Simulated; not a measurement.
Run this with the DFT code, driven from Python and show what comes out.

`c3h3is.xyz`
```text
8

C     0.29770    1.22760    0.86140
C     0.04000    0.33470   -0.03070
C    -0.19450   -0.59620   -0.92150
S    -0.30540   -2.21820   -0.41200
I    -0.22530   -0.14680   -2.89510
H     1.25650    1.55160    1.15050
H    -0.55530    1.82240    1.28310
H    -0.22150   -2.03230    0.90850
```

`run_methods.py`
```python
"""One geometry of C3H3IS, method by method."""

from pathlib import Path
import warnings

import dft as az
import numpy as np

warnings.simplefilter("ignore", az.DeckWarning)

geometry = az.Crystal.molecule_from_extxyz("c3h3is.xyz")

calculation = geometry.calculation().basis(gaussian="def2-SVP")

print("functional    E (Ha)        dipole (D)   HOMO (eV)  LUMO (eV)")
for name in ["pbe0", "revpbe", "lda", "b3lyp", "hf"]:
    r = calculation.functional(name).forces().orbitals().run(threads=1, runs_dir="runs").report
    lines = Path(r["orbitals_path"]).read_text().splitlines()
    field_of = lambda key: [line.split("=")[1].strip() for line in lines if line.startswith(key)]
    orbitals = [(27.211386 * float(e), s, float(n)) for e, s, n in zip(field_of("Ene="), field_of("Spin="), field_of("Occup="))]
    homo = max(e for e, _, n in orbitals if n > 0.5)
    lumo = min(e for e, _, n in orbitals if n < 0.5)
    dipole = 4.803205 * np.linalg.norm(r["charge_distribution"]["dipole_moment_e_ang"])
    print(f"{name:10s} {r['free_energy_ev'] / 27.211386246:14.6f} {dipole:9.3f} {homo:11.3f} {lumo:10.3f}")
```

Running `python run_methods.py` prints:
```text
functional    E (Ha)        dipole (D)   HOMO (eV)  LUMO (eV)
pbe0          -811.450305     1.687      -6.258     -1.200
revpbe        -811.657143     1.480      -5.095     -2.002
lda           -808.854751     1.583      -5.224     -2.253
b3lyp         -811.826712     1.511      -5.983     -1.340
hf            -809.224491     1.980      -8.658      2.486
```

Notes:
- Total energies depend on the basis set; only differences at equal settings carry meaning.
- The geometry is a force-field or estimated start, not a minimum of this method, and the basis set is short of its limit. A lower total doesn't mark the better method: functionals have no common bound, and MP2 and coupled cluster aren't variational.
- def2 sets replace the cores of elements past krypton by effective core potentials.
- b3lyp holds the VWN-RPA fit, as in Gaussian; the form of ORCA and Turbomole is b3lyp5.
- Levels such as HOMO and LUMO are orbital energies: with these approximate functionals they aren't the ionisation energy and electron affinity, and their gap isn't the fundamental gap.
- It ran for 19 s on 1 thread of Arm Neoverse V1 (shared host), peak memory 0.29 GiB.
